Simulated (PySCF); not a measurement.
# C₃H₈O₂Si: core binding energies at several levels of theory, part 2 of 4

PySCF 2.14.0. Atoms count from 0.

## Step 5: X-ray photoelectron lines: PBE0, X2C

Job settings and geometry (Å):

```
{"job": {"kind": "xps", "xc": "PBE0"}, "charge": 0, "multiplicity": 1}
O     -2.995380     0.247380     0.635205
C     -1.985889     0.198135    -0.345017
C     -1.022954    -0.921198    -0.111391
C      0.304923    -0.789535    -0.028201
O      0.937361     0.397204    -0.187011
Si     2.586012     0.659545    -0.019168
H     -2.557566     0.331676     1.488843
H     -2.508238     0.049422    -1.305144
H     -1.431620     1.151520    -0.426083
H     -1.442190    -1.921661     0.029403
H      0.946182    -1.660156     0.167596
H      3.032490     0.272647     1.353185
H      2.786184     2.112506    -0.250036
H      3.343049    -0.148856    -1.021189
```

With the program's defaults for keys left out, this is: delta-SCF UKS PBE0, pcX-2 on the ionised atom, pcseg-1 elsewhere, spin-free X2C.

Standard output:

```text
ground state, core basis on atom 0 (O), 159 functions
  cycle   1  E = -559.18851808  |g| = 8.00e-01
  cycle   2  E = -559.03969070  |g| = 1.21e+00
  cycle   3  E = -559.30554134  |g| = 8.33e-02
  cycle   4  E = -559.30647482  |g| = 4.86e-02
  cycle   5  E = -559.30699548  |g| = 1.60e-02
  cycle   6  E = -559.30705186  |g| = 4.13e-03
  cycle   7  E = -559.30705589  |g| = 4.02e-04
  E(ground) = -559.30744799 Eh
hole in O 1s of atom 0
  cycle   1  E = -538.74151958  |g| = 2.22e+00
  cycle   2  E = -538.30393612  |g| = 2.15e+00
  cycle   3  E = -539.46903658  |g| = 4.36e-01
  cycle   4  E = -539.51200458  |g| = 2.64e-01
  cycle   5  E = -539.54393591  |g| = 7.31e-02
  cycle   6  E = -539.54593940  |g| = 2.56e-02
  cycle   7  E = -539.54623920  |g| = 3.23e-03
  cycle   8  E = -539.54624275  |g| = 2.46e-03
  cycle   9  E = -539.54624572  |g| = 5.54e-04
  cycle  10  E = -539.54624528  |g| = 2.06e-04
  E(ion) = -539.54666273 Eh   <S^2> = 0.7587   hole on atom = 1.000   binding energy = 537.718 eV
ground state, core basis on atom 1 (C), 159 functions
  cycle   1  E = -559.27986702  |g| = 6.51e-02
  cycle   2  E = -559.27965434  |g| = 4.68e-02
  cycle   3  E = -559.27995046  |g| = 2.52e-02
  cycle   4  E = -559.28006896  |g| = 4.09e-03
  cycle   5  E = -559.28007292  |g| = 6.88e-04
  cycle   6  E = -559.28007288  |g| = 9.75e-05
  E(ground) = -559.28035717 Eh
hole in C 1s of atom 1
  cycle   1  E = -548.01976015  |g| = 1.51e+00
  cycle   2  E = -547.47931010  |g| = 1.75e+00
  cycle   3  E = -548.51917305  |g| = 3.37e-01
  cycle   4  E = -548.55041894  |g| = 1.94e-01
  cycle   5  E = -548.56663546  |g| = 4.49e-02
  cycle   6  E = -548.56740050  |g| = 1.76e-02
  cycle   7  E = -548.56752695  |g| = 3.84e-03
  cycle   8  E = -548.56753665  |g| = 1.94e-03
  cycle   9  E = -548.56754070  |g| = 6.70e-04
  cycle  10  E = -548.56754041  |g| = 1.94e-04
  E(ion) = -548.56770582 Eh   <S^2> = 0.7644   hole on atom = 1.000   binding energy = 291.506 eV
ground state, core basis on atom 2 (C), 159 functions
  cycle   1  E = -559.27893768  |g| = 5.97e-02
  cycle   2  E = -559.27893040  |g| = 1.87e-02
  cycle   3  E = -559.27893193  |g| = 1.83e-02
  cycle   4  E = -559.27900431  |g| = 4.02e-03
  cycle   5  E = -559.27900755  |g| = 2.73e-04
  E(ground) = -559.27958874 Eh
hole in C 1s of atom 2
  cycle   1  E = -548.06482752  |g| = 1.52e+00
  cycle   2  E = -547.43743488  |g| = 1.81e+00
  cycle   3  E = -548.55730243  |g| = 4.41e-01
  cycle   4  E = -548.60200876  |g| = 3.02e-01
  cycle   5  E = -548.63611397  |g| = 5.37e-02
  cycle   6  E = -548.63712154  |g| = 1.95e-02
  cycle   7  E = -548.63729889  |g| = 4.43e-03
  cycle   8  E = -548.63732332  |g| = 2.55e-03
  cycle   9  E = -548.63733515  |g| = 1.69e-03
  cycle  10  E = -548.63734021  |g| = 5.77e-04
  cycle  11  E = -548.63734071  |g| = 2.46e-04
  E(ion) = -548.63786744 Eh   <S^2> = 0.7754   hole on atom = 1.000   binding energy = 289.576 eV
ground state, core basis on atom 3 (C), 159 functions
  cycle   1  E = -559.27999724  |g| = 6.23e-02
  cycle   2  E = -559.27972756  |g| = 4.17e-02
  cycle   3  E = -559.27989857  |g| = 3.20e-02
  cycle   4  E = -559.28015177  |g| = 4.94e-03
  cycle   5  E = -559.28015585  |g| = 3.28e-04
  E(ground) = -559.28069982 Eh
hole in C 1s of atom 3
  cycle   1  E = -547.99466716  |g| = 1.52e+00
  cycle   2  E = -546.95117399  |g| = 2.04e+00
  cycle   3  E = -548.46324010  |g| = 4.80e-01
  cycle   4  E = -548.52919396  |g| = 2.94e-01
  cycle   5  E = -548.56047548  |g| = 7.08e-02
  cycle   6  E = -548.56241456  |g| = 1.74e-02
  cycle   7  E = -548.56261789  |g| = 5.50e-03
  cycle   8  E = -548.56269123  |g| = 3.31e-03
  cycle   9  E = -548.56272781  |g| = 2.19e-03
  cycle  10  E = -548.56275018  |g| = 1.47e-03
  cycle  11  E = -548.56275205  |g| = 5.79e-04
  cycle  12  E = -548.56275292  |g| = 2.20e-04
  E(ion) = -548.56324494 Eh   <S^2> = 0.7917   hole on atom = 1.000   binding energy = 291.637 eV
ground state, core basis on atom 4 (O), 159 functions
  cycle   1  E = -559.30867535  |g| = 9.28e-02
  cycle   2  E = -559.30841372  |g| = 5.08e-02
  cycle   3  E = -559.30845641  |g| = 4.88e-02
  cycle   4  E = -559.30887194  |g| = 5.39e-03
  cycle   5  E = -559.30887834  |g| = 1.13e-03
  cycle   6  E = -559.30887837  |g| = 1.78e-04
  E(ground) = -559.30921418 Eh
hole in O 1s of atom 4
  cycle   1  E = -538.70674070  |g| = 2.24e+00
  cycle   2  E = -538.28657233  |g| = 2.17e+00
  cycle   3  E = -539.45392235  |g| = 4.45e-01
  cycle   4  E = -539.48068662  |g| = 3.41e-01
  cycle   5  E = -539.54003390  |g| = 3.65e-02
  cycle   6  E = -539.54048035  |g| = 9.84e-03
  cycle   7  E = -539.54052135  |g| = 3.07e-03
  cycle   8  E = -539.54052447  |g| = 1.32e-03
  cycle   9  E = -539.54052541  |g| = 3.84e-04
  E(ion) = -539.54079475 Eh   <S^2> = 0.7581   hole on atom = 1.000   binding energy = 537.926 eV
ground state, core basis on atom 5 (Si), 170 functions
  cycle   1  E = -559.34792600  |g| = 2.18e-01
  cycle   2  E = -559.34692391  |g| = 1.02e-01
  cycle   3  E = -559.34667463  |g| = 1.04e-01
  cycle   4  E = -559.34871148  |g| = 1.22e-02
  cycle   5  E = -559.34874270  |g| = 3.60e-03
  cycle   6  E = -559.34874544  |g| = 3.07e-04
  E(ground) = -559.34912979 Eh
hole in Si 1s of atom 5
  cycle   1  E = -490.45649438  |g| = 4.38e+00
  cycle   2  E = -488.88230952  |g| = 2.42e+00
  cycle   3  E = -481.45453141  |g| = 3.14e+00
  cycle   4  E = -491.37549278  |g| = 5.58e-01
  cycle   5  E = -491.47701652  |g| = 3.00e-01
  cycle   6  E = -491.51507747  |g| = 1.38e-01
  cycle   7  E = -491.52302853  |g| = 5.14e-02
  cycle   8  E = -491.52435086  |g| = 2.31e-02
  cycle   9  E = -491.52455443  |g| = 7.19e-03
  cycle  10  E = -491.52457335  |g| = 2.21e-03
  cycle  11  E = -491.52457546  |g| = 7.45e-04
  cycle  12  E = -491.52457630  |g| = 1.71e-04
  E(ion) = -491.52497984 Eh   <S^2> = 0.7519   hole on atom = 1.000   binding energy = 1845.589 eV
hole in Si 2p of atom 5
  cycle   1  E = -555.06850965  |g| = 1.22e+00
  cycle   2  E = -553.28154230  |g| = 1.64e+00
  cycle   3  E = -554.95113470  |g| = 9.58e-01
  cycle   4  E = -555.33735143  |g| = 2.73e-01
  cycle   5  E = -555.37035720  |g| = 1.91e-01
  cycle   6  E = -555.38659228  |g| = 5.82e-02
  cycle   7  E = -555.38784593  |g| = 1.59e-02
  cycle   8  E = -555.38794432  |g| = 5.04e-03
  cycle   9  E = -555.38795670  |g| = 1.21e-03
  cycle  10  E = -555.38795674  |g| = 6.75e-04
  cycle  11  E = -555.38795765  |g| = 1.12e-04
  E(ion) = -555.38834736 Eh   <S^2> = 0.7524   hole on atom = 1.002   binding energy = 107.778 eV
  2p3/2 = 107.530 eV   2p1/2 = 108.148 eV
```

Run time: 69 s. Hardware: 1 thread of Arm Neoverse V1, shared host; peak memory 0.73 GiB.

The holes in one table. −ε is the ground-state orbital energy:

| hole | stands for | environment | ΔSCF (eV; 2p as the shell's mean) | −ε (eV) | ⟨S²⟩ |
| --- | --- | --- | --- | --- | --- |
| O1s on O0 | O0 | alcohol oxygen | 537.72 | 522.8 | 0.759 |
| C1s on C1 | C1 | allylic sp3 CH2 bonded to O | 291.51 | 279.4 | 0.764 |
| C1s on C2 | C2 | β carbon of an enol-ether or enamine type C=C | 289.58 | 278.2 | 0.775 |
| C1s on C3 | C3 | alkene carbon bearing oxygen | 291.64 | 280.1 | 0.792 |
| O1s on O4 | O4 | oxygen bonded to C, Si | 537.93 | 523.8 | 0.758 |
| Si1s on Si5 | Si5 | silicon bonded to O, 3 H | 1845.59 | 1807.6 | 0.752 |
| Si2p on Si5 | Si5 | silicon bonded to O, 3 H | 107.74 | 100.4 | 0.752 |

With the spin-orbit splitting: Si5 2p3/2 107.53, 2p1/2 108.15 eV. The table gives each 2p level as the mean over the whole 2p shell (two parts 2p3/2, one part 2p1/2), which differs a little from the single hole in the log.

## Step 6: Core holes by ΔSCF: PBE, X2C

The job, as its differences from that of step 5:

```diff
@@ -1,2 +1,2 @@
-{"job": {"kind": "xps", "xc": "PBE0"}, "charge": 0, "multiplicity": 1}
+{"job": {"kind": "xps", "xc": "PBE"}, "charge": 0, "multiplicity": 1}
 O     -2.995380     0.247380     0.635205
```

Method: delta-SCF UKS PBE, pcX-2 on the ionised atom, pcseg-1 elsewhere, spin-free X2C.

Standard output:

```text
ground state, core basis on atom 0 (O), 159 functions
  cycle   1  E = -559.10174143  |g| = 9.42e-01
  cycle   2  E = -558.48938941  |g| = 1.99e+00
  cycle   3  E = -559.26290291  |g| = 1.72e-01
  cycle   4  E = -559.26728841  |g| = 1.04e-01
  cycle   5  E = -559.26940355  |g| = 5.09e-02
  cycle   6  E = -559.27002295  |g| = 1.69e-02
  cycle   7  E = -559.27009564  |g| = 1.53e-03
  cycle   8  E = -559.27009653  |g| = 6.61e-04
  cycle   9  E = -559.27009761  |g| = 3.15e-04
  E(ground) = -559.27059598 Eh
hole in O 1s of atom 0
  cycle   1  E = -538.71335928  |g| = 2.24e+00
  cycle   2  E = -534.63285104  |g| = 3.18e+00
  cycle   3  E = -538.86556182  |g| = 1.05e+00
  cycle   4  E = -539.16505531  |g| = 8.60e-01
  cycle   5  E = -539.47922081  |g| = 3.03e-01
  cycle   6  E = -539.51070884  |g| = 1.48e-01
  cycle   7  E = -539.51967344  |g| = 3.78e-02
  cycle   8  E = -539.52019989  |g| = 1.81e-02
  cycle   9  E = -539.52035669  |g| = 2.65e-03
  cycle  10  E = -539.52036001  |g| = 8.00e-04
  cycle  11  E = -539.52036031  |g| = 2.61e-04
  E(ion) = -539.52090071 Eh   <S^2> = 0.7571   hole on atom = 1.000   binding energy = 537.417 eV
ground state, core basis on atom 1 (C), 159 functions
  cycle   1  E = -559.24276306  |g| = 7.64e-02
  cycle   2  E = -559.24230478  |g| = 5.48e-02
  cycle   3  E = -559.24237284  |g| = 5.08e-02
  cycle   4  E = -559.24287792  |g| = 1.58e-02
  cycle   5  E = -559.24294133  |g| = 2.54e-03
  cycle   6  E = -559.24294039  |g| = 2.42e-04
  E(ground) = -559.24331526 Eh
hole in C 1s of atom 1
  cycle   1  E = -547.99699100  |g| = 1.52e+00
  cycle   2  E = -544.44993167  |g| = 2.80e+00
  cycle   3  E = -545.25800752  |g| = 1.77e+00
  cycle   4  E = -548.32732442  |g| = 7.32e-01
  cycle   5  E = -548.50558967  |g| = 2.44e-01
  cycle   6  E = -548.54206670  |g| = 1.06e-01
  cycle   7  E = -548.54491544  |g| = 6.94e-02
  cycle   8  E = -548.54671077  |g| = 2.10e-02
  cycle   9  E = -548.54690244  |g| = 5.34e-03
  cycle  10  E = -548.54690853  |g| = 3.78e-03
  cycle  11  E = -548.54691576  |g| = 5.03e-04
  cycle  12  E = -548.54691717  |g| = 1.34e-04
  E(ion) = -548.54712737 Eh   <S^2> = 0.7614   hole on atom = 1.000   binding energy = 291.058 eV
ground state, core basis on atom 2 (C), 159 functions
  cycle   1  E = -559.24156453  |g| = 7.43e-02
  cycle   2  E = -559.24134794  |g| = 3.69e-02
  cycle   3  E = -559.24097442  |g| = 5.31e-02
  cycle   4  E = -559.24161042  |g| = 1.43e-02
  cycle   5  E = -559.24166257  |g| = 1.43e-03
  cycle   6  E = -559.24166127  |g| = 5.41e-04
  cycle   7  E = -559.24166254  |g| = 4.56e-05
  E(ground) = -559.24240796 Eh
hole in C 1s of atom 2
  cycle   1  E = -548.04232151  |g| = 1.53e+00
  cycle   2  E = -546.46438767  |g| = 2.35e+00
  cycle   3  E = -548.45079375  |g| = 6.28e-01
  cycle   4  E = -548.48137847  |g| = 5.91e-01
  cycle   5  E = -548.61064645  |g| = 1.09e-01
  cycle   6  E = -548.61382594  |g| = 6.86e-02
  cycle   7  E = -548.61555197  |g| = 9.81e-03
  cycle   8  E = -548.61558443  |g| = 5.78e-03
  cycle   9  E = -548.61560231  |g| = 1.12e-03
  cycle  10  E = -548.61560426  |g| = 3.56e-04
  E(ion) = -548.61627498 Eh   <S^2> = 0.7673   hole on atom = 1.000   binding energy = 289.152 eV
ground state, core basis on atom 3 (C), 159 functions
  cycle   1  E = -559.24249682  |g| = 7.69e-02
  cycle   2  E = -559.24140675  |g| = 7.06e-02
  cycle   3  E = -559.24150639  |g| = 6.68e-02
  cycle   4  E = -559.24265326  |g| = 1.67e-02
  cycle   5  E = -559.24270645  |g| = 1.40e-03
  cycle   6  E = -559.24270769  |g| = 3.93e-04
  E(ground) = -559.24342368 Eh
hole in C 1s of atom 3
  cycle   1  E = -547.97530183  |g| = 1.53e+00
  cycle   2  E = -543.01112738  |g| = 3.40e+00
  cycle   3  E = -548.01615247  |g| = 1.14e+00
  cycle   4  E = -548.44272718  |g| = 5.26e-01
  cycle   5  E = -548.49978841  |g| = 3.22e-01
  cycle   6  E = -548.53805741  |g| = 1.12e-01
  cycle   7  E = -548.54340179  |g| = 4.29e-02
  cycle   8  E = -548.54429206  |g| = 9.54e-03
  cycle   9  E = -548.54433528  |g| = 2.41e-03
  cycle  10  E = -548.54433902  |g| = 1.12e-03
  cycle  11  E = -548.54434073  |g| = 3.00e-04
  E(ion) = -548.54499476 Eh   <S^2> = 0.7727   hole on atom = 1.000   binding energy = 291.119 eV
ground state, core basis on atom 4 (O), 159 functions
  cycle   1  E = -559.27055526  |g| = 1.16e-01
  cycle   2  E = -559.26920826  |g| = 9.40e-02
  cycle   3  E = -559.26892332  |g| = 9.97e-02
  cycle   4  E = -559.27075885  |g| = 1.97e-02
  cycle   5  E = -559.27085765  |g| = 2.81e-03
  cycle   6  E = -559.27085940  |g| = 4.55e-04
  E(ground) = -559.27131219 Eh
hole in O 1s of atom 4
  cycle   1  E = -538.67703939  |g| = 2.26e+00
  cycle   2  E = -535.10144040  |g| = 3.18e+00
  cycle   3  E = -538.33802253  |g| = 1.49e+00
  cycle   4  E = -539.43961918  |g| = 4.40e-01
  cycle   5  E = -539.49197841  |g| = 2.15e-01
  cycle   6  E = -539.50308987  |g| = 1.41e-01
  cycle   7  E = -539.51278028  |g| = 1.41e-02
  cycle   8  E = -539.51286557  |g| = 4.32e-03
  cycle   9  E = -539.51287387  |g| = 1.59e-03
  cycle  10  E = -539.51287457  |g| = 3.40e-04
  E(ion) = -539.51323305 Eh   <S^2> = 0.7566   hole on atom = 1.000   binding energy = 537.645 eV
ground state, core basis on atom 5 (Si), 170 functions
  cycle   1  E = -559.31120717  |g| = 2.76e-01
  cycle   2  E = -559.30833859  |g| = 1.47e-01
  cycle   3  E = -559.30327074  |g| = 2.11e-01
  cycle   4  E = -559.31181424  |g| = 3.74e-02
  cycle   5  E = -559.31213785  |g| = 1.32e-02
  cycle   6  E = -559.31218204  |g| = 1.42e-03
  cycle   7  E = -559.31218183  |g| = 4.84e-04
  E(ground) = -559.31269832 Eh
hole in Si 1s of atom 5
  cycle   1  E = -490.45405748  |g| = 4.41e+00
  cycle   2  E = -481.89154195  |g| = 3.88e+00
  cycle   3  E = -458.06815844  |g| = 5.83e+00
  cycle   4  E = -490.41500280  |g| = 1.53e+00
  cycle   5  E = -490.91826794  |g| = 1.18e+00
  cycle   6  E = -491.46103965  |g| = 3.88e-01
  cycle   7  E = -491.51052808  |g| = 2.20e-01
  cycle   8  E = -491.53030720  |g| = 6.66e-02
  cycle   9  E = -491.53215426  |g| = 2.65e-02
  cycle  10  E = -491.53249024  |g| = 3.63e-03
  cycle  11  E = -491.53249706  |g| = 1.33e-03
  cycle  12  E = -491.53249773  |g| = 6.14e-04
  cycle  13  E = -491.53249757  |g| = 3.22e-04
  E(ion) = -491.53303842 Eh   <S^2> = 0.7514   hole on atom = 1.000   binding energy = 1844.378 eV
hole in Si 2p of atom 5
  cycle   1  E = -555.04147586  |g| = 1.23e+00
  cycle   2  E = -550.91783042  |g| = 2.79e+00
  cycle   3  E = -554.94166888  |g| = 9.68e-01
  cycle   4  E = -555.29920343  |g| = 3.83e-01
  cycle   5  E = -555.31350577  |g| = 3.31e-01
  cycle   6  E = -555.36183352  |g| = 7.70e-02
  cycle   7  E = -555.36455207  |g| = 2.42e-02
  cycle   8  E = -555.36480554  |g| = 6.14e-03
  cycle   9  E = -555.36482404  |g| = 1.48e-03
  cycle  10  E = -555.36482434  |g| = 1.17e-03
  cycle  11  E = -555.36482455  |g| = 1.29e-04
  E(ion) = -555.36534720 Eh   <S^2> = 0.7516   hole on atom = 1.002   binding energy = 107.413 eV
  2p3/2 = 107.152 eV   2p1/2 = 107.778 eV
```

Wall time 34 s (1 thread of Arm Neoverse V1, shared host); peak memory 0.62 GiB.

Binding energies by hole, beside the orbital energy of the ground state; the difference holds orbital relaxation and, for a density functional, its self-interaction error:

| hole | stands for | environment | ΔSCF (eV; 2p as the shell's mean) | −ε (eV) | ⟨S²⟩ |
| --- | --- | --- | --- | --- | --- |
| O1s on O0 | O0 | alcohol oxygen | 537.42 | 510.4 | 0.757 |
| C1s on C1 | C1 | allylic sp3 CH2 bonded to O | 291.06 | 270.1 | 0.761 |
| C1s on C2 | C2 | β carbon of an enol-ether or enamine type C=C | 289.15 | 268.9 | 0.767 |
| C1s on C3 | C3 | alkene carbon bearing oxygen | 291.12 | 270.7 | 0.773 |
| O1s on O4 | O4 | oxygen bonded to C, Si | 537.64 | 511.4 | 0.757 |
| Si1s on Si5 | Si5 | silicon bonded to O, 3 H | 1844.38 | 1784.4 | 0.751 |
| Si2p on Si5 | Si5 | silicon bonded to O, 3 H | 107.36 | 94.9 | 0.752 |

With the spin-orbit splitting: Si5 2p3/2 107.15, 2p1/2 107.78 eV. The table gives each 2p level as the mean over the whole 2p shell (two parts 2p3/2, one part 2p1/2), which differs a little from the single hole in the log.

[end of part 2 of 4]
